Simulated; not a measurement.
# Al3InN4: a trial structure relaxed, part 2 of 2

The task: take a trial cell of Al3InN4 to zero force and stress.

DFT PBE, scalar-relativistic, plane waves, PAW. The steps go on from the part before.

## (4) Rough relaxation on the coarse mesh

input.yaml

```yaml
crystal:
  lattice:
    - [3.42366923, 0.0, 0.0]
    - [0.0, 3.42366923, 0.0]
    - [0.0, 0.0, 9.68359892]
  atoms:
    - { symbol: Al, position: [0.0, 0.0, 0.0] }
    - { symbol: Al, position: [0.5, 0.5, 0.25] }
    - { symbol: Al, position: [0.5, 0.5, 0.75] }
    - { symbol: In, position: [0.0, 0.0, 0.5] }
    - { symbol: "N", position: [0.0, 0.0, 0.25] }
    - { symbol: "N", position: [0.5, 0.5, 0.5] }
    - { symbol: "N", position: [0.0, 0.0, 0.75] }
    - { symbol: "N", position: [0.5, 0.5, 0.0] }
basis:
  ecutwfc: 420
kpoints:
  mp_grid: { grid: [6, 6, 2] }
hamiltonian:
  xc: pbe
scf:
  occupations: { method: gaussian, width: 0.1 }
  lower_state_search: "off"
output:
  forces: true
  stress: true
  eigenvalues: true
relax:
  adjacent_minimum: "off"
  f_tol: 0.04
  max_steps: 70
  cell: { stress_tol: 0.4 }
```

On the command line:

```console
> dft run input.yaml --threads 1 --pin off --max-ram 2560MiB --backend cpu --events-out ev --progress --plain --runs-dir out
```

The program printed:

```text
Warning: RAYON_NUM_THREADS=1 ignored (pool sized by the plan → 1); use --threads N
Engine: dft, x86_64-unknown-linux-gnu
Pseudopotentials: kind: paw
Pseudopotential: Al, paw, valence charge 3, recommended cutoff 420 eV (normal), Al.paw
Pseudopotential: In, paw, valence charge 13, recommended cutoff 420 eV (normal), In.paw
Pseudopotential: N, paw, valence charge 5, recommended cutoff 420 eV (normal), N.paw
Functional definition: PBE
  parameter kappa = 0.804
  parameter beta = 0.06672455060314922
  exchange = pbe_x(kappa = kappa, mu = beta*pi^2/3)
  correlation = pbe_c(beta = beta)
Crystal: 8 atoms, lattice volume = 113.506 Å³
Basis set: ecut = 420 eV, 2213 PW (Γ), exchange–correlation on 48×48×144 points (8 copies of the dense FFT grid, shifted against one another)
Bands: 29, of which v1, the nominal top of the filled ones, is band 21 counted from 1 (20 counted from 0)
Symmetry: 16 space group operations
Space group: P4/mmm (ITA 123), of the structure as read, at distance tolerance 4.8e-5 Å
k-points: 20 of 72
Non-local potential: Al, projectors of the file, l = 0: 2, l = 1: 2, l = 2: 1
Non-local potential: In, projectors of the file, l = 0: 2, l = 1: 2, l = 2: 2, l = 3: 2
Non-local potential: N, projectors of the file, l = 0: 2, l = 1: 2, l = 2: 1
PAW form: soft (Blöchl's): semilocal exchange-correlation on the pseudo side does not see the compensation charge
PAW one-centre angular grid: Al, 110 points (default); XC on 64 Gauss nodes
PAW one-centre angular grid: In, 590 points (default); XC on 64 Gauss nodes
PAW one-centre angular grid: N, 110 points (default); XC on 64 Gauss nodes
Initial density: superposition of atomic densities (neutral atoms: chi_scale 0, normalization atom), corrected by the library's trained network
Initial wavefunctions: pseudopotential atomic-orbital guess
Functional: x = pbe(κ = 0.804, μ = 0.2195149727645171), c = pbe(β = 0.06672455060314922)
SCF iter   1: F=—  HF=-8745.406538 eV  |F-HF|=—  |Δ(HF+E_count)|=         —  Δρ=1.68e-3  dr2=3.30e-3  ethr=1.77e-3  ⟨swp⟩=7.8  Hψ=2771  notcnv=0  defer=2
preconditioner: auto → Resta (q_TF=auto, 2.312 Å⁻¹)  ε∞=4.8  [insulator: Δε(μ)=0.286 eV  Ē_g=11.632 eV  σ=0.100 eV  W_gap=0.78  n_scr=26 (ndim 8)  ℏωp=22.6 eV  f_vac=0.000  D(μ)=0.60/eV (n_scr^D=2)  ε∞_Penn≈4.8]
SCF iter   2: F=—  HF=-8745.406347 eV  |F-HF|=—  |Δ(HF+E_count)|=   1.91e-4  Δρ=8.50e-4  dr2=9.24e-4  ethr=7.85e-6  ⟨swp⟩=2.4  Hψ=1026  notcnv=0  defer=2
SCF iter   3: F=—  HF=-8745.406430 eV  |F-HF|=—  |Δ(HF+E_count)|=   8.30e-5  Δρ=1.80e-4  dr2=3.56e-5  ethr=2.20e-6  ⟨swp⟩=2.0  Hψ=743  notcnv=0  defer=2
SCF iter   4: F=—  HF=-8745.406508 eV  |F-HF|=—  |Δ(HF+E_count)|=   7.72e-5  Δρ=5.45e-5  dr2=4.43e-6  ethr=8.47e-8  ⟨swp⟩=2.0  Hψ=780  notcnv=0  defer=2
SCF iter   5: F=—  HF=-8745.406508 eV  |F-HF|=—  |Δ(HF+E_count)|=   2.63e-7  Δρ=1.22e-5  dr2=2.09e-7  ethr=1.06e-8  ⟨swp⟩=2.5  Hψ=814  notcnv=0  defer=2
SCF iter   6: F=-8745.406508 eV  HF=-8745.406508 eV  |F-HF|=3.05e-9  |Δ(HF+E_count)|=   1.62e-8  Δρ=2.44e-6  dr2=8.69e-9  ethr=2.38e-10  ⟨swp⟩=8.9  Hψ=2314  notcnv=0
SCF 1 converged in 6 iterations: F = -8745.406508 eV  dr2 = 8.69e-9
relax step   1: F+E_penalty+E_count = -8745.40650787 eV  Δ(F+E_penalty+E_count) = +0.000e0 eV  max|allowed force component| = 8.508e-1 eV/Å  Δτ_max = 0.0000 Å  P = -35.402 GPa  Ω = 113.506 Å³  (6 SCF iters, dr2 threshold 1.00e-7 eV, accepted)
Crystal: 8 atoms, lattice volume = 97.714 Å³
Basis set: ecut = 420 eV, 1959 PW (Γ), exchange–correlation on 48×48×144 points (8 copies of the dense FFT grid, shifted against one another)
Initial density: handed on by an earlier stage of this run
Initial wavefunctions: those handed on with the density
iter 1 solved again at ethr=1.24e-3 eV; its pass at ethr=3.10e-3 eV (dr2=5.22e-1 eV) is discarded
SCF iter   1: F=—  HF=-8748.944333 eV  |F-HF|=—  |Δ(HF+E_count)|=         —  Δρ=2.02e-2  dr2=5.18e-1  ethr=1.24e-3  ⟨swp⟩=1.1  Hψ=3134  notcnv=0
preconditioner: auto → Resta (q_TF=auto, 2.370 Å⁻¹)  ε∞=4.6  [insulator: Δε(μ)=1.011 eV  Ē_g=12.882 eV  σ=0.100 eV  W_gap=1.00  n_scr=26 (ndim 8)  ℏωp=24.3 eV  f_vac=0.000  D(μ)=0.00/eV (n_scr^D=0)  ε∞_Penn≈4.6]
SCF iter   2: F=—  HF=-8748.833011 eV  |F-HF|=—  |Δ(HF+E_count)|=   1.11e-1  Δρ=7.59e-3  dr2=8.68e-2  ethr=1.23e-3  ⟨swp⟩=2.8  Hψ=950  notcnv=0
SCF iter   3: F=—  HF=-8748.814085 eV  |F-HF|=—  |Δ(HF+E_count)|=   1.89e-2  Δρ=1.96e-3  dr2=3.70e-3  ethr=2.07e-4  ⟨swp⟩=2.1  Hψ=868  notcnv=0  defer=3
SCF iter   4: F=—  HF=-8748.813726 eV  |F-HF|=—  |Δ(HF+E_count)|=   3.59e-4  Δρ=2.01e-4  dr2=2.98e-5  ethr=8.80e-6  ⟨swp⟩=2.4  Hψ=861  notcnv=0  defer=3
SCF iter   5: F=—  HF=-8748.813662 eV  |F-HF|=—  |Δ(HF+E_count)|=   6.44e-5  Δρ=5.41e-5  dr2=2.37e-6  ethr=7.10e-8  ⟨swp⟩=2.4  Hψ=930  notcnv=0  defer=3
SCF iter   6: F=-8748.813662 eV  HF=-8748.813662 eV  |F-HF|=1.05e-8  |Δ(HF+E_count)|=   2.08e-7  Δρ=8.21e-6  dr2=6.60e-8  ethr=1.90e-9  ⟨swp⟩=8.3  Hψ=2682  notcnv=0
SCF 2 converged in 6 iterations: F = -8748.813662 eV  dr2 = 6.60e-8
relax step   2: F+E_penalty+E_count = -8748.81366184 eV  Δ(F+E_penalty+E_count) = -3.407e0 eV  max|allowed force component| = 1.035e0 eV/Å  Δτ_max = 0.0391 Å  P = -29.735 GPa  Ω = 97.714 Å³  energy of the carried Pulay correction = +3.595e-2 eV  (6 SCF iters, dr2 threshold 8.00e-7 eV, accepted)
Crystal: 8 atoms, lattice volume = 83.900 Å³
Basis set: ecut = 420 eV, 1653 PW (Γ), exchange–correlation on 48×48×144 points (8 copies of the dense FFT grid, shifted against one another)
iter 1 solved again at ethr=1.36e-3 eV; its pass at ethr=3.10e-3 eV (dr2=5.71e-1 eV) is discarded
SCF iter   1: F=—  HF=-8751.198914 eV  |F-HF|=—  |Δ(HF+E_count)|=         —  Δρ=2.45e-2  dr2=5.67e-1  ethr=1.36e-3  ⟨swp⟩=1.1  Hψ=3276  notcnv=0
preconditioner: auto → Resta (q_TF=auto, 2.431 Å⁻¹)  ε∞=4.4  [insulator: Δε(μ)=2.126 eV  Ē_g=14.165 eV  σ=0.100 eV  W_gap=1.00  n_scr=18 (ndim 8)  ℏωp=26.3 eV  f_vac=0.000  D(μ)=0.00/eV (n_scr^D=0)  ε∞_Penn≈4.4]
SCF iter   2: F=—  HF=-8751.058094 eV  |F-HF|=—  |Δ(HF+E_count)|=   1.41e-1  Δρ=9.14e-3  dr2=8.70e-2  ethr=1.35e-3  ⟨swp⟩=2.8  Hψ=990  notcnv=0
SCF iter   3: F=—  HF=-8751.035336 eV  |F-HF|=—  |Δ(HF+E_count)|=   2.28e-2  Δρ=2.31e-3  dr2=3.42e-3  ethr=2.07e-4  ⟨swp⟩=2.0  Hψ=901  notcnv=0
SCF iter   4: F=—  HF=-8751.035084 eV  |F-HF|=—  |Δ(HF+E_count)|=   2.52e-4  Δρ=3.08e-4  dr2=7.76e-5  ethr=8.14e-6  ⟨swp⟩=2.1  Hψ=906  notcnv=0
SCF iter   5: F=—  HF=-8751.034995 eV  |F-HF|=—  |Δ(HF+E_count)|=   8.94e-5  Δρ=7.71e-5  dr2=3.75e-6  ethr=1.85e-7  ⟨swp⟩=2.0  Hψ=809  notcnv=0
SCF iter   6: F=-8751.034995 eV  HF=-8751.034995 eV  |F-HF|=5.66e-8  |Δ(HF+E_count)|=   6.56e-7  Δρ=1.66e-5  dr2=1.88e-7  ethr=1.90e-9  ⟨swp⟩=8.0  Hψ=2610  notcnv=0
SCF 3 converged in 6 iterations: F = -8751.034995 eV  dr2 = 1.88e-7
relax step   3: F+E_penalty+E_count = -8751.03499527 eV  Δ(F+E_penalty+E_count) = -2.221e0 eV  max|allowed force component| = 7.854e-1 eV/Å  Δτ_max = 0.0762 Å  P = -13.149 GPa  Ω = 83.900 Å³  energy of the carried Pulay correction = +7.214e-2 eV  (6 SCF iters, dr2 threshold 8.00e-7 eV, accepted)
[... 11 lines left out ...]
relax step   4: F+E_penalty+E_count = -8751.01998875 eV  Δ(F+E_penalty+E_count) = +1.501e-2 eV  max|allowed force component| = 1.692e0 eV/Å  Δτ_max = 0.1950 Å  P = +16.520 GPa  Ω = 74.602 Å³  energy of the carried Pulay correction = +9.949e-2 eV  (6 SCF iters, dr2 threshold 8.00e-7 eV, rejected (line search))
[... 13 lines left out ...]
relax step   5: F+E_penalty+E_count = -8751.39940055 eV  Δ(F+E_penalty+E_count) = -3.644e-1 eV  max|allowed force component| = 3.845e-1 eV/Å  Δτ_max = 0.0661 Å  P = -2.433 GPa  Ω = 79.320 Å³  energy of the carried Pulay correction = +8.528e-2 eV  (8 SCF iters, accepted)
[... 11 lines left out ...]
relax step   6: F+E_penalty+E_count = -8751.42615779 eV  Δ(F+E_penalty+E_count) = -2.676e-2 eV  max|allowed force component| = 5.879e-2 eV/Å  Δτ_max = 0.0415 Å  P = -0.165 GPa  Ω = 78.721 Å³  energy of the carried Pulay correction = +8.705e-2 eV  (6 SCF iters, dr2 threshold 8.00e-7 eV, accepted)
[... 12 lines left out ...]
relax step   7: F+E_penalty+E_count = -8751.42654139 eV  Δ(F+E_penalty+E_count) = -3.836e-4 eV  max|allowed force component| = 2.946e-2 eV/Å  Δτ_max = 0.0032 Å  P = -0.043 GPa  Ω = 78.667 Å³  energy of the carried Pulay correction = +8.721e-2 eV  (6 SCF iters, dr2 threshold 2.16e-7 eV, accepted)
[... 12 lines left out ...]
relax step   8: F+E_penalty+E_count = -8751.40328305 eV  Δ(F+E_penalty+E_count) = +2.326e-2 eV  max|allowed force component| = 2.550e-2 eV/Å  Δτ_max = 0.0000 Å  P = -0.488 GPa  Ω = 78.667 Å³  stress off target by 4.89e-1 GPa  SCF on the basis re-selected at this cell (its energy is not comparable with the rows above)  (6 SCF iters)
[... 13 lines left out ...]
relax step   9: F+E_penalty+E_count = -8751.40420851 eV  Δ(F+E_penalty+E_count) = -9.255e-4 eV  max|allowed force component| = 3.499e-4 eV/Å  Δτ_max = 0.0016 Å  P = +0.014 GPa  Ω = 78.482 Å³  energy of the carried Pulay correction = +6.233e-4 eV  (6 SCF iters, dr2 threshold 5.98e-7 eV, accepted)
iter 1 solved again at ethr=1.43e-8 eV; its pass at ethr=3.10e-3 eV (dr2=6.02e-6 eV) is discarded
SCF iter   1: F=—  HF=-8751.403982 eV  |F-HF|=—  |Δ(HF+E_count)|=         —  Δρ=1.54e-5  dr2=6.12e-8  ethr=1.43e-8  ⟨swp⟩=3.4  Hψ=4564  notcnv=0
preconditioner: auto → Resta (q_TF=auto, 2.458 Å⁻¹)  ε∞=4.4  [insulator: Δε(μ)=2.108 eV  Ē_g=14.656 eV  σ=0.100 eV  W_gap=1.00  n_scr=18 (ndim 8)  ℏωp=27.2 eV  f_vac=0.000  D(μ)=0.00/eV (n_scr^D=0)  ε∞_Penn≈4.4]
SCF iter   2: F=—  HF=-8751.403697 eV  |F-HF|=—  |Δ(HF+E_count)|=   2.85e-4  Δρ=7.68e-6  dr2=1.30e-8  ethr=1.46e-10  ⟨swp⟩=3.0  Hψ=1082  notcnv=0
iter 3 did not close the SCF: its close was put off for the readings that it lacked (scf_convergence_deferred on its scf_iter line)
SCF iter   3: F=-8751.403697 eV  HF=-8751.403697 eV  |F-HF|=5.66e-9  |Δ(HF+E_count)|=   9.74e-9  Δρ=4.62e-6  dr2=4.17e-9  ethr=3.10e-11  ⟨swp⟩=1.2  Hψ=588  notcnv=0
iter 4 did not close the SCF: its close was put off for the readings that it lacked (scf_convergence_deferred on its scf_iter line)
SCF iter   4: F=-8751.403697 eV  HF=-8751.403697 eV  |F-HF|=0.00e0  |Δ(HF+E_count)|=   6.52e-9  Δρ=4.47e-7  dr2=8.32e-11  ethr=9.94e-12  ⟨swp⟩=2.0  Hψ=859  notcnv=0
iter 5 did not close the SCF: its close was put off for the readings that it lacked (scf_convergence_deferred on its scf_iter line)
SCF iter   5: F=-8751.403697 eV  HF=-8751.403697 eV  |F-HF|=7.28e-12  |Δ(HF+E_count)|=  2.00e-11  Δρ=1.06e-7  dr2=9.77e-12  ethr=1.00e-12  ⟨swp⟩=1.0  Hψ=580  notcnv=0
iter 6 did not close the SCF: its close was put off for the readings that it lacked (scf_convergence_deferred on its scf_iter line)
SCF iter   6: F=-8751.403697 eV  HF=-8751.403697 eV  |F-HF|=3.64e-12  |Δ(HF+E_count)|=  1.82e-12  Δρ=3.28e-8  dr2=6.70e-13  ethr=1.00e-12  ⟨swp⟩=1.0  Hψ=580  notcnv=0
SCF iter   7: F=-8751.403697 eV  HF=-8751.403697 eV  |F-HF|=1.82e-12  |Δ(HF+E_count)|=  1.82e-12  Δρ=1.41e-8  dr2=8.54e-14  ethr=1.00e-12  ⟨swp⟩=1.8  Hψ=1364  notcnv=0
SCF 10 converged in 7 iterations: F = -8751.403697 eV  dr2 = 8.54e-14
relax step  10: F+E_penalty+E_count = -8751.40369665 eV  Δ(F+E_penalty+E_count) = +5.119e-4 eV  max|allowed force component| = 4.110e-4 eV/Å  Δτ_max = 0.0000 Å  P = +0.004 GPa  Ω = 78.482 Å³  stress off target by 2.96e-2 GPa  SCF on the basis re-selected at this cell (its energy is not comparable with the rows above)  (7 SCF iters)
basis re-selected at this cell: Δ(F+E_penalty+E_count) = +5.119e-4 eV, ΔP = -0.009 GPa vs the last step (what re-selecting the basis moved, of the pressure what is left beyond the Pulay correction that the steps carried, after the strain that the cell walked since its last selection, with what the two solves' SCF thresholds leave and, on support functions, any second-order correction that the steps lacked; it is no measure of the basis error at this ecutwfc). This SCF's stress stands 2.96e-2 GPa from its target on what of the cell is left free (relax.cell.stress_tol is 4.00e-1 GPa) and its largest allowed force component is 4.11e-4 eV/Å (relax.f_tol is 4.00e-2 eV/Å): within both
SCF converged after 7 iterations
Free energy (F): -8751.403697 eV
Harris-Foulkes:  -8751.403697 eV  (|F-HF|=1.82e-12)
Internal energy: -8751.403697 eV  (E = F + TS)
E sigma→0 (E₀):  -8751.403697 eV
Fermi energy:    12.907522 eV
--- Per-component energies (eV) ---
  E_band       = 146.781578
  E_kinetic    = 854.540065
  E_local      = -2167.744943  (includes V_loc(G=0)·N_el)
  E_nonlocal   = 578.804494
  E_hartree    = 889.890033
  E_xc         = -581.262901
  E_vxc        = -501.112084  (∫ρ·V_xc dr)
  E_paw        = -6070.317860  (= ΣΔE_a)
  E_vpaw       = -397.486424  (= ΣTr[D̂ρ^β])
  E_aug_tail   = 0.000409  (compensation charges beyond the density's cutoff)
  E_ewald      = -2255.312994
  E_smearing   = -0.000000  (= −TS)
  E_closure    = -0.000000  (closes the sum)
  Σ components = -8751.403697   (vs F -8751.403697, Δ=0.00e0)
--- Forces (eV/Å), atoms counted from 1 ---
  atom   1  Al    -0.00000000     0.00000000     0.00000000
  atom   2  Al     0.00000000     0.00000000     0.00041098
  atom   3  Al     0.00000000     0.00000000    -0.00041098
  atom   4  In    -0.00000000    -0.00000000     0.00000000
  atom   5  N      0.00000000     0.00000000     0.00020721
  atom   6  N      0.00000000     0.00000000     0.00000000
  atom   7  N      0.00000000     0.00000000    -0.00020721
  atom   8  N      0.00000000     0.00000000     0.00000000
  max |Σ_I F_I| component: 2.71e-20 eV/Å
--- Stress (GPa, compression-positive) ---
        0.021099       0.000000       0.000000
        0.000000       0.021099       0.000000
        0.000000       0.000000      -0.029572
  P = ⅓ Tr σ = 0.0042 GPa (0.042 kbar)
--- Band table (eV; the first three rows and the last of 20) ---
  k-point 0: bands = ["-5.4127", "-4.7963", "-3.8452", "-2.8078", "-2.5344", "-1.8769", "-1.8769", "-1.7898", "-0.2887", "4.6370", "7.2330", "7.7502", "8.4261", "8.4261", "9.3713", "9.3713", "9.6345", "9.6345", "10.7192", "10.9970", "10.9970", "13.9848", "14.2183", "16.6201", "16.8041", "17.3757", "18.2279", "20.4636", "20.5357"]
  k-point 1: bands = ["-5.1275", "-5.1242", "-4.0587", "-2.5344", "-2.2235", "-1.8769", "-1.8769", "-1.7897", "-0.7466", "5.3406", "5.9756", "8.6083", "8.6083", "8.8689", "8.8689", "9.3449", "9.5196", "10.0854", "10.0854", "10.8654", "10.8654", "14.5527", "15.3458", "15.3487", "16.4622", "16.6351", "18.1189", "20.9167", "21.1777"]
  k-point 2: bands = ["-5.0736", "-4.4920", "-3.6017", "-2.7235", "-2.4423", "-1.9822", "-1.9618", "-1.8676", "-0.4093", "5.0317", "6.4056", "6.4311", "7.1451", "8.6967", "9.4070", "9.4554", "9.7599", "9.8378", "9.8564", "10.4245", "10.9926", "15.1569", "15.3858", "17.0581", "17.5608", "18.2356", "19.2541", "19.7766", "20.2071"]
  k-point 19: bands = ["-4.8468", "-2.7323", "-2.1669", "-2.1669", "-1.9391", "-1.8503", "-1.4485", "-0.8640", "1.9636", "4.8010", "4.8010", "5.1539", "5.1539", "7.2215", "7.2215", "7.4872", "7.8388", "8.0800", "8.2342", "8.2567", "8.2567", "14.8020", "15.0903", "15.6860", "16.8395", "18.0909", "18.0909", "19.0370", "19.0370"]
--- Relaxed structure (8 steps of the walk, 7 accepted, 2 SCFs on fresh bases) ---
  F+E_penalty+E_count = -8751.40369665 eV   max|allowed force component| = 4.110e-4 eV/Å   (the final SCF, on the basis selected at the relaxed cell)
  cell:  # Å, volume = 78.4822 Å³
    - [3.0320564807713395, 1.1490509167812312e-33, 0.0]
    - [1.1490509167812312e-33, 3.0320564807713395, 0.0]
    - [0.0, 0.0, 8.536823867769774]
  atoms:
    - { symbol: Al, position: [1.24458561445076e-34, 1.754484948507099e-36, -8.957018409725746e-20] }
    - { symbol: Al, position: [0.5, 0.5, 0.23133335081586098] }
    - { symbol: Al, position: [0.5, 0.5, 0.7686666491841389] }
    - { symbol: In, position: [-1.6378511839263043e-34, -3.3294012809536873e-35, 0.5] }
    - { symbol: N, position: [-1.0538926711237848e-34, 1.0489141913286082e-35, 0.2295722522986133] }
    - { symbol: N, position: [0.5, 0.5, 0.5] }
    - { symbol: N, position: [-1.2989025457333088e-34, -5.836838380551994e-38, 0.7704277477013866] }
    - { symbol: N, position: [0.5, 0.5, -8.957018409725746e-20] }
```

Run time: 50 s. Hardware: 1 thread of Intel Xeon Platinum 8259CL at 2.50GHz (Skylake/Cascade Lake), shared host; peak memory 0.46 GiB.

The steps of the relaxation:

| step | E - E(step 1) (eV/cell) | largest force component (eV/Å) | pressure (GPa) | volume (Å³) |
| --- | --- | --- | --- | --- |
| 1 | 0.0000 | 0.8508 | -35.40 | 113.51 |
| 2 | -3.4072 | 1.0346 | -29.74 | 97.71 |
| 3 | -5.6285 | 0.7854 | -13.15 | 83.90 |
| 4 | -5.6135 | 1.6917 | 16.52 | 74.60 |
| 5 | -5.9929 | 0.3845 | -2.43 | 79.32 |
| 6 | -6.0197 | 0.0588 | -0.17 | 78.72 |
| 7 | -6.0200 | 0.0295 | -0.04 | 78.67 |
| 8 | -5.9968 | 0.0255 | -0.49 | 78.67 |
| 9 | -5.9977 | 0.0003 | 0.01 | 78.48 |
| 10 | -5.9972 | 0.0004 | 0.00 | 78.48 |

Step 1 is the start. Steps 8, 10 each repeat the geometry before them on a plane-wave basis chosen anew, so the energy can jump there without any move. Step 4 was tried and not accepted.

|  | before | after | change |
| --- | --- | --- | --- |
| a (Å) | 3.424 | 3.032 | -11.4 % |
| b (Å) | 3.424 | 3.032 | -11.4 % |
| c (Å) | 9.684 | 8.537 | -11.8 % |
| volume (Å³/atom) | 14.19 | 9.81 | -30.9 % |
| shortest distance (Å) | 2.421 | 1.960 | -19.0 % |
| space group (0.01 Å) | P4/mmm | P4/mmm | same |

The run keeps the 16 symmetry operations of the start, so it could not have lowered the symmetry.

## (5) Relaxation on the finer mesh

The end of the coarse run is made exact in the group found at a tolerance of 0.06 Å and reduced to its primitive cell.

input.yaml

```yaml
crystal:
  lattice:
    - [3.0320564808, 0.0, 0.0]
    - [0.0, 3.0320564808, 0.0]
    - [0.0, 0.0, 8.5368238678]
  atoms:
    - { symbol: Al, position: [0.0, 0.0, 0.0] }
    - { symbol: Al, position: [0.5, 0.5, 0.2313333508] }
    - { symbol: Al, position: [0.5, 0.5, 0.7686666492] }
    - { symbol: In, position: [0.0, 0.0, 0.5] }
    - { symbol: "N", position: [0.0, 0.0, 0.2295722523] }
    - { symbol: "N", position: [0.5, 0.5, 0.5] }
    - { symbol: "N", position: [0.0, 0.0, 0.7704277477] }
    - { symbol: "N", position: [0.5, 0.5, 0.0] }
basis:
  ecutwfc: 420
kpoints:
  mp_grid: { grid: [10, 10, 4] }
hamiltonian:
  xc: pbe
scf:
  occupations: { method: gaussian, width: 0.02 }
output:
  forces: true
  stress: true
  eigenvalues: true
relax:
  adjacent_minimum: "off"
  f_tol: 0.01
  max_steps: 80
  cell: { stress_tol: 0.05 }
```

On the command line:

```console
> dft run input.yaml --threads 1 --pin off --max-ram 2560MiB --backend cpu --events-out ev --progress --plain --runs-dir out
```

The program printed, shortened:

```text
Warning: RAYON_NUM_THREADS=1 ignored (pool sized by the plan → 1); use --threads N
[...]
[... 5 set-up lines as earlier in the session ...]
[...]
Crystal: 8 atoms, lattice volume = 78.482 Å³
Basis set: ecut = 420 eV, 1517 PW (Γ), exchange–correlation on 48×48×120 points (8 copies of the dense FFT grid, shifted against one another)
Bands: 29, of which v1, the nominal top of the filled ones, is band 21 counted from 1 (20 counted from 0)
[... 1 set-up line as earlier in the session ...]
Space group: P4/mmm (ITA 123), of the structure as read, at distance tolerance 4.3e-5 Å
k-points: 63 of 400
[...]
  F+E_penalty+E_count = -8751.41228616 eV   max|allowed force component| = 1.183e-3 eV/Å   (the final SCF, on the basis selected at the relaxed cell)
  cell:  # Å, volume = 78.4896 Å³
    - [3.032099719260683, 2.6638975185083997e-37, 0.0]
    - [2.6638975185083997e-37, 3.032099719260683, 0.0]
    - [0.0, 0.0, 8.537391454028437]
  atoms:
    - { symbol: Al, position: [5.5730265580712264e-39, -8.601845339631676e-39, 9.922108741744329e-23] }
    - { symbol: Al, position: [0.49999999999999994, 0.49999999999999994, 0.23132555089882637] }
    - { symbol: Al, position: [0.49999999999999994, 0.49999999999999994, 0.7686744491011736] }
    - { symbol: In, position: [-2.5442077765107777e-38, 6.905706821957824e-39, 0.4999999999999999] }
    - { symbol: N, position: [1.3326802638865978e-38, -1.8172912689362696e-39, 0.22956638812472732] }
    - { symbol: N, position: [0.49999999999999994, 0.49999999999999994, 0.4999999999999999] }
    - { symbol: N, position: [1.3326802638865978e-38, 1.0903747613617619e-39, 0.7704336118752725] }
    - { symbol: N, position: [0.49999999999999994, 0.49999999999999994, 9.922108741744329e-23] }
```

It took 39 s on 1 thread of Intel Xeon Platinum 8259CL at 2.50GHz (Skylake/Cascade Lake), shared host; peak memory 0.46 GiB.

Relaxation path:

| step | energy from step 1 (eV/cell) | largest force component (eV/Å) | pressure (GPa) | volume (Å³) |
| --- | --- | --- | --- | --- |
| 1 | 0.0000 | 0.0009 | 0.03 | 78.48 |
| 2 | 0.0000 | 0.0012 | 0.01 | 78.49 |
| 3 | 0.0000 | 0.0012 | 0.01 | 78.49 |

Step 1 is the start. Step 3 repeats the geometry before it on a plane-wave basis chosen anew for that cell, so its energy need not be comparable with the rows above.

|  | before | after | change |
| --- | --- | --- | --- |
| a (Å) | 3.032 | 3.032 | 0.0 % |
| b (Å) | 3.032 | 3.032 | 0.0 % |
| c (Å) | 8.537 | 8.537 | 0.0 % |
| volume (Å³/atom) | 9.81 | 9.81 | 0.0 % |
| shortest distance (Å) | 1.960 | 1.960 | 0.0 % |
| space group (0.01 Å) | P4/mmm | P4/mmm | same |

The run keeps the 16 symmetry operations of the start, so it could not have lowered the symmetry.

## (6) Summary of results

What follows sums up all 2 parts. Changes of volume or cell count from the first structure of part 1.

| quantity | value |
| --- | --- |
| symmetry at the end (tolerance 0.02 Å) | space group P4/mmm (No. 123) |
| conventional cell | a = 3.032 Å, b = 3.032 Å, c = 8.537 Å, α = 90.00°, β = 90.00°, γ = 90.00° |
| volume | 9.81 Å³/atom |
| energy over the elements (uncorrected; H, N, O, F and Cl as molecules) | -0.63 eV/atom |
| gap on the mesh | 2.11 eV |

In words: The space group P4/mmm (No. 123) is kept, and the volume per atom shrinks by 30.9 % from the first guess. It lies below the elements, which doesn't yet make it stable: competing phases were not computed in this session. No finished test with a distortion of lower symmetry is shown, so the end may be a saddle point. Other magnetic orders were not searched.
